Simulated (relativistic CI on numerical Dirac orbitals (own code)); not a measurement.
# As: one ion under different settings

How much do the settings matter for As? One ion, several inputs.

The numbers are computed with relativistic CI on numerical Dirac orbitals (own code) version 3 (Dirac-Coulomb-Breit CI, KLI orbitals optimised for each configuration, model QED (radiative potential, 1s self-energy scaled to tabulated hydrogen-like ionisation energies), numerical settings as typed), except any that are marked as measured or tabulated.

## (1) The atom as given

| Item | Value |
| --- | --- |
| ion | As (As I) |
| nuclear charge | 33 |
| electrons | 33 |
| isotope | A = 75 |

## (2) The usual input

Settings, as recorded:

```ini
atom As  Z=33  charge=0  electrons=33
nucleus A=75  rms_radius_fm=4.0968
hamiltonian dirac-coulomb  breit=on  qed=on  c_scale=1
orbitals kli  potential=per-configuration
slater_scale 1
correlation none
mixing on
grid step=0.0125 r_max=149
scf mixing=0.4 start=green max_iterations=150 tolerance=2e-08 node_fill=0.05
configurations
  [Ar] 3d10 4s2 4p3
end
```

Launch:

```console
> python run_levels.py task.json out
```

task.json lists these runs, among others, and the program works through them in turn.

Results of the run (chosen fields of its result record, rounded):

```text
status: converged
levels [i, E_cm, J2, conf, term, w_term, w_jj]:
  - [0, 0, 3, "4p3", "4S*", 0.9968, 0.5483]
  - [1, 13995.455, 3, "4p3", "2D*", 0.9773, 0.4482]
  - [2, 14249.795, 5, "4p3", "2D*", 1, 1]
  - [3, 23612.771, 1, "4p3", "2P*", 1, 1]
  - [4, 24033.44, 3, "4p3", "2P*", 0.9743, 0.6454]
total_energy [Ha]: -2257.7257447
n_levels_all: 5
overlap: 2.75469e-12
scf_iterations: [11]
orbital_energies [Ha]: {"1s": -430.201, "2s": -54.6701, "2p1/2": -48.837, "2p3/2": -47.4968, "3s": -7.20802, "3p1/2": -5.24238, "3p3/2": -5.05928, "3d3/2": -1.6963, "3d5/2": -1.66971, "4s": -0.658003, "4p1/2": -0.329369, "4p3/2": -0.31997}
configurations [conf, odd, states, E_av_Ha, breit_Ha, qed_Ha]:
  - ["4p3", 1, 20, -2259.425742, 1.055, 0.7094]
scf_steps of the first configuration [iteration, E_Ha, residual, outer_eigenvalue_Ha]:
  - [1, -2255.770825, 1.27, -0.45]
  - [2, -2259.285461, 0.25, -0.2914]
  - [3, -2259.409781, 0.0868, -0.2914]
  - [4, -2259.425603, 0.0381, -0.3249]
  - [5, -2259.426129, 0.013, -0.3213]
  - [6, -2259.425572, 0.00291, -0.3194]
  - [7, -2259.425661, 0.00118, -0.3199]
  - [8, -2259.425741, 2.8e-05, -0.32]
  - [9, -2259.425742, 4.64e-06, -0.32]
  - [10, -2259.425742, 9.76e-07, -0.32]
  - [11, -2259.425742, 7.46e-09, -0.32]
```

Run time: 0.059 s. Hardware: 1 thread, shared host.

## (3) Start potential bare, QED terms off

Settings, as recorded:

```ini
atom As  Z=33  charge=0  electrons=33
nucleus A=75  rms_radius_fm=4.0968
hamiltonian dirac-coulomb  breit=on  qed=off  c_scale=1
orbitals kli  potential=per-configuration
slater_scale 1
correlation none
mixing on
grid step=0.0125 r_max=149
scf mixing=0.4 start=bare max_iterations=150 tolerance=2e-08 node_fill=0.05
configurations
  [Ar] 3d10 4s2 4p3
end
```

Main fields:

```text
status: converged
levels [i, E_cm, J2, conf, term, w_term]:
  - [0, 0, 3, "4p3", "4S*", 0.9968]
  - [1, 13996.083, 3, "4p3", "2D*", 0.9774]
  - [2, 14249.46, 5, "4p3", "2D*", 1]
  - [3, 23612.436, 1, "4p3", "2P*", 1]
  - [4, 24031.808, 3, "4p3", "2P*", 0.9744]
total_energy [Ha]: -2258.4351871
n_levels_all: 5
overlap: 2.75376e-12
scf_iterations: [25]
orbital_energies [Ha]: {"1s": -430.201, "2s": -54.6701, "2p1/2": -48.837, "2p3/2": -47.4968, "3s": -7.20802, "3p1/2": -5.24238, "3p3/2": -5.05928, "3d3/2": -1.6963, "3d5/2": -1.66971, "4s": -0.658003, "4p1/2": -0.329369, "4p3/2": -0.31997}
configurations [conf, odd, states, E_av_Ha, breit_Ha, qed_Ha]:
  - ["4p3", 1, 20, -2259.425742, 1.055, 0]
scf_steps of the first configuration [iteration, E_Ha, residual, outer_eigenvalue_Ha]:
  - [1, -1963.479971, 9.99, -34.19]
  - [2, -2168.930482, 6.23, -15.65]
  - [3, -2146.37626, 5.27, -0.4657]
  - [4, -2157.747084, 4.91, -0.5323]
  - [5, -2132.569323, 5.86, -0.712]
  - [6, -2244.427277, 2.61, -0.473]
  - [7, -2254.728895, 1.54, -0.228]
  - [8, -2253.538851, 1.71, -0.2097]
  - [9, -2259.39278, 0.121, -0.3314]
  - [10, -2259.267469, 0.34, -0.3052]
  - ["...", "...", "...", "..."]
  - [16, -2259.424208, 0.0516, -0.3214]
  - [17, -2259.425912, 0.00306, -0.3201]
  - [18, -2259.425824, 0.00144, -0.3201]
  - [19, -2259.425742, 2.29e-05, -0.32]
  - [20, -2259.425742, 4.93e-06, -0.32]
  - [21, -2259.425742, 1.07e-06, -0.32]
  - [22, -2259.425742, 4.74e-06, -0.32]
  - [23, -2259.425742, 3.1e-08, -0.32]
  - [24, -2259.425742, 2.65e-08, -0.32]
  - [25, -2259.425742, 7.46e-10, -0.32]
```

Run time: 0.077 s. Hardware: 1 thread, shared host.

## (4) Start potential thomas-fermi

Settings, as recorded:

```ini
atom As  Z=33  charge=0  electrons=33
nucleus A=75  rms_radius_fm=4.0968
hamiltonian dirac-coulomb  breit=on  qed=on  c_scale=1
orbitals kli  potential=per-configuration
slater_scale 1
correlation none
mixing on
grid step=0.0125 r_max=149
scf mixing=0.4 start=thomas-fermi max_iterations=150 tolerance=2e-08 node_fill=0.05
configurations
  [Ar] 3d10 4s2 4p3
end
```

Main fields:

```text
status: converged
levels [i, E_cm, J2, conf, term, w_term]:
  - [0, 0, 3, "4p3", "4S*", 0.9968]
  - [1, 13995.455, 3, "4p3", "2D*", 0.9773]
  - [2, 14249.795, 5, "4p3", "2D*", 1]
  - [3, 23612.771, 1, "4p3", "2P*", 1]
  - [4, 24033.44, 3, "4p3", "2P*", 0.9743]
total_energy [Ha]: -2257.7257447
n_levels_all: 5
overlap: 2.75529e-12
scf_iterations: [11]
orbital_energies [Ha]: {"1s": -430.201, "2s": -54.6701, "2p1/2": -48.837, "2p3/2": -47.4968, "3s": -7.20802, "3p1/2": -5.24238, "3p3/2": -5.05928, "3d3/2": -1.6963, "3d5/2": -1.66971, "4s": -0.658003, "4p1/2": -0.329369, "4p3/2": -0.31997}
configurations [conf, odd, states, E_av_Ha, breit_Ha, qed_Ha]:
  - ["4p3", 1, 20, -2259.425742, 1.055, 0.7094]
scf_steps of the first configuration [iteration, E_Ha, residual, outer_eigenvalue_Ha]:
  - [1, -2258.919878, 0.421, -0.1914]
  - [2, -2259.31619, 0.2, -0.2597]
  - [3, -2259.412856, 0.0654, -0.2952]
  - [4, -2259.425056, 0.00644, -0.3159]
  - [5, -2259.425575, 0.00195, -0.3199]
  - [6, -2259.425713, 0.000292, -0.3202]
  - [7, -2259.425742, 3e-05, -0.32]
  - [8, -2259.425744, 3.96e-05, -0.32]
  - [9, -2259.425742, 5.45e-07, -0.32]
  - [10, -2259.425742, 3.6e-07, -0.32]
  - [11, -2259.425742, 4.73e-09, -0.32]
```

Run time: 0.057 s. Hardware: 1 thread, shared host.

## (5) Potential mixing 0.2

Settings: those of step 4 with these lines changed.

```diff
@@ -8,3 +8,3 @@
 grid step=0.0125 r_max=149
-scf mixing=0.4 start=thomas-fermi max_iterations=150 tolerance=2e-08 node_fill=0.05
+scf mixing=0.2 start=green max_iterations=150 tolerance=2e-08 node_fill=0.05
 configurations
```

Main fields:

```text
status: converged
levels [i, E_cm, J2, conf, term, w_term]:
  - [0, 0, 3, "4p3", "4S*", 0.9968]
  - [1, 13995.455, 3, "4p3", "2D*", 0.9773]
  - [2, 14249.795, 5, "4p3", "2D*", 1]
  - [3, 23612.771, 1, "4p3", "2P*", 1]
  - [4, 24033.44, 3, "4p3", "2P*", 0.9743]
total_energy [Ha]: -2257.7257447
n_levels_all: 5
overlap: 2.75452e-12
scf_iterations: [12]
orbital_energies [Ha]: {"1s": -430.201, "2s": -54.6701, "2p1/2": -48.837, "2p3/2": -47.4968, "3s": -7.20802, "3p1/2": -5.24238, "3p3/2": -5.05928, "3d3/2": -1.6963, "3d5/2": -1.66971, "4s": -0.658003, "4p1/2": -0.329369, "4p3/2": -0.31997}
configurations [conf, odd, states, E_av_Ha, breit_Ha, qed_Ha]:
  - ["4p3", 1, 20, -2259.425742, 1.055, 0.7094]
scf_steps of the first configuration [iteration, E_Ha, residual, outer_eigenvalue_Ha]:
  - [1, -2255.770825, 1.27, -0.45]
  - [2, -2258.080624, 0.768, -0.3596]
  - [3, -2259.378981, 0.116, -0.2745]
  - [4, -2259.39595, 0.115, -0.3104]
  - [5, -2259.426025, 0.0269, -0.3239]
  - [6, -2259.426182, 0.0116, -0.321]
  - [7, -2259.42555, 0.00339, -0.3191]
  - [8, -2259.425731, 0.000211, -0.3199]
  - [9, -2259.42574, 4.91e-05, -0.32]
  - [10, -2259.425742, 3.14e-06, -0.32]
  - [11, -2259.425742, 1.39e-06, -0.32]
  - [12, -2259.425742, 1.75e-08, -0.32]
```

Wall time 0.06 s (1 thread, shared host).

## (6) Speed-of-light factor 10

Settings, as recorded:

```ini
atom As  Z=33  charge=0  electrons=33
nucleus A=75  rms_radius_fm=4.0968
hamiltonian dirac-coulomb  breit=on  qed=on  c_scale=10
orbitals kli  potential=per-configuration
slater_scale 1
correlation none
mixing on
grid step=0.0125 r_max=149
scf mixing=0.4 start=green max_iterations=150 tolerance=2e-08 node_fill=0.05
configurations
  [Ar] 3d10 4s2 4p3
end
```

Main fields:

```text
status: converged
levels [i, E_cm, J2, conf, term, w_term]:
  - [0, 0, 3, "4p3", "4S*", 1]
  - [1, 14156.646, 3, "4p3", "2D*", 1]
  - [2, 14157.014, 5, "4p3", "2D*", 1]
  - [3, 23594.08, 1, "4p3", "2P*", 1]
  - [4, 23595.199, 3, "4p3", "2P*", 1]
total_energy [Ha]: -2233.9180459
n_levels_all: 5
overlap: 2.84747e-12
scf_iterations: [11]
orbital_energies [Ha]: {"1s": -423.85, "2s": -53.2511, "2p1/2": -47.618, "2p3/2": -47.605, "3s": -6.98147, "3p1/2": -5.07323, "3p3/2": -5.07147, "3d3/2": -1.7222, "3d5/2": -1.72193, "4s": -0.642741, "4p1/2": -0.324641, "4p3/2": -0.324551}
configurations [conf, odd, states, E_av_Ha, breit_Ha, qed_Ha]:
  - ["4p3", 1, 20, -2234.392298, 0.01039, 0.5284]
scf_steps of the first configuration [iteration, E_Ha, residual, outer_eigenvalue_Ha]:
  - [1, -2231.281292, 1.19, -0.442]
  - [2, -2234.280082, 0.217, -0.2947]
  - [3, -2234.381111, 0.0728, -0.2958]
  - [4, -2234.392344, 0.033, -0.3291]
  - [5, -2234.392616, 0.0107, -0.3258]
  - [6, -2234.392185, 0.00202, -0.3241]
  - [7, -2234.392229, 0.00106, -0.3244]
  - [8, -2234.392297, 1.81e-05, -0.3246]
  - [9, -2234.392298, 4.08e-06, -0.3246]
  - [10, -2234.392298, 1.12e-06, -0.3246]
  - [11, -2234.392298, 6.89e-09, -0.3246]
```

Run time: 0.058 s. Hardware: 1 thread, shared host.

With a scaled speed of light this is not the real ion; the QED potentials keep the true α and change only through the orbitals.

## (7) End of the grid 22.35

Settings, as recorded:

```ini
atom As  Z=33  charge=0  electrons=33
nucleus A=75  rms_radius_fm=4.0968
hamiltonian dirac-coulomb  breit=on  qed=on  c_scale=1
orbitals kli  potential=per-configuration
slater_scale 1
correlation none
mixing on
grid step=0.0125 r_max=22.35
scf mixing=0.4 start=green max_iterations=92 tolerance=2e-08 node_fill=0.05
configurations
  [Ar] 3d10 4s2 4p3
end
```

Main fields:

```text
status: converged
levels [i, E_cm, J2, conf, term, w_term]:
  - [0, 0, 3, "4p3", "4S*", 0.9968]
  - [1, 13995.455, 3, "4p3", "2D*", 0.9773]
  - [2, 14249.795, 5, "4p3", "2D*", 1]
  - [3, 23612.771, 1, "4p3", "2P*", 1]
  - [4, 24033.44, 3, "4p3", "2P*", 0.9743]
total_energy [Ha]: -2257.7257447
n_levels_all: 5
overlap: 2.75476e-12
scf_iterations: [11]
orbital_energies [Ha]: {"1s": -430.201, "2s": -54.6701, "2p1/2": -48.837, "2p3/2": -47.4968, "3s": -7.20802, "3p1/2": -5.24238, "3p3/2": -5.05928, "3d3/2": -1.6963, "3d5/2": -1.66971, "4s": -0.658003, "4p1/2": -0.329369, "4p3/2": -0.31997}
configurations [conf, odd, states, E_av_Ha, breit_Ha, qed_Ha]:
  - ["4p3", 1, 20, -2259.425742, 1.055, 0.7094]
scf_steps of the first configuration [iteration, E_Ha, residual, outer_eigenvalue_Ha]:
  - [1, -2255.770825, 1.27, -0.45]
  - [2, -2259.285461, 0.25, -0.2914]
  - [3, -2259.409781, 0.0868, -0.2914]
  - [4, -2259.425603, 0.0381, -0.3249]
  - [5, -2259.42613, 0.013, -0.3213]
  - [6, -2259.425571, 0.00293, -0.3194]
  - [7, -2259.425667, 0.00106, -0.3199]
  - [8, -2259.425742, 3.91e-05, -0.32]
  - [9, -2259.425742, 1.73e-06, -0.32]
  - [10, -2259.425742, 9.4e-07, -0.32]
  - [11, -2259.425742, 7.51e-09, -0.32]
```

It took 0.054 s on 1 thread, shared host.

An extreme setting, but here it did no harm: energy and levels are those of the usual run.

## (8) Comparison

| setting | total energy less usual (Ha) | largest shift of a level among the lowest eight of both runs, same label and place (cm⁻¹) | SCF iterations | time | lowest level | kind of change |
| --- | --- | --- | --- | --- | --- | --- |
| usual | 0 | 0 | 11 | 0.059 s | 4p3 4S°3/2 | - |
| start potential bare, QED terms off | -0.709 | 1.63 | 25 | 0.077 s | 4p3 4S°3/2 | model term |
| start potential thomas-fermi | 0 | 0 | 11 | 0.057 s | 4p3 4S°3/2 | numerical |
| potential mixing 0.2 | 0 | 0 | 12 | 0.06 s | 4p3 4S°3/2 | numerical |
| speed-of-light factor 10 | 23.8 | 438 | 11 | 0.058 s | 4p3 4S°3/2 | unphysical constant |
| end of the grid 22.35 | 0 | 0 | 11 | 0.054 s | 4p3 4S°3/2 | extreme, harmless here |

## (9) Summary of results

```
                    quantity          value
lowest level, usual settings     4p3 4S°3/2
                total energy  -2257.7257 Ha
            first excitation   13995.5 cm⁻¹
```

In words: Among the runs whose levels can be followed, they move most under «speed-of-light factor 10» (unphysical constant), by up to 438 cm⁻¹. No visible change in the result comes from «start potential thomas-fermi» or «potential mixing 0.2» or «end of the grid 22.35». «Start potential bare, QED terms off» costs 25 SCF iterations against 11. Only the listed configurations are in the model. In a near-neutral ion this small CI can misplace whole configurations by 10,000 cm⁻¹ or more.
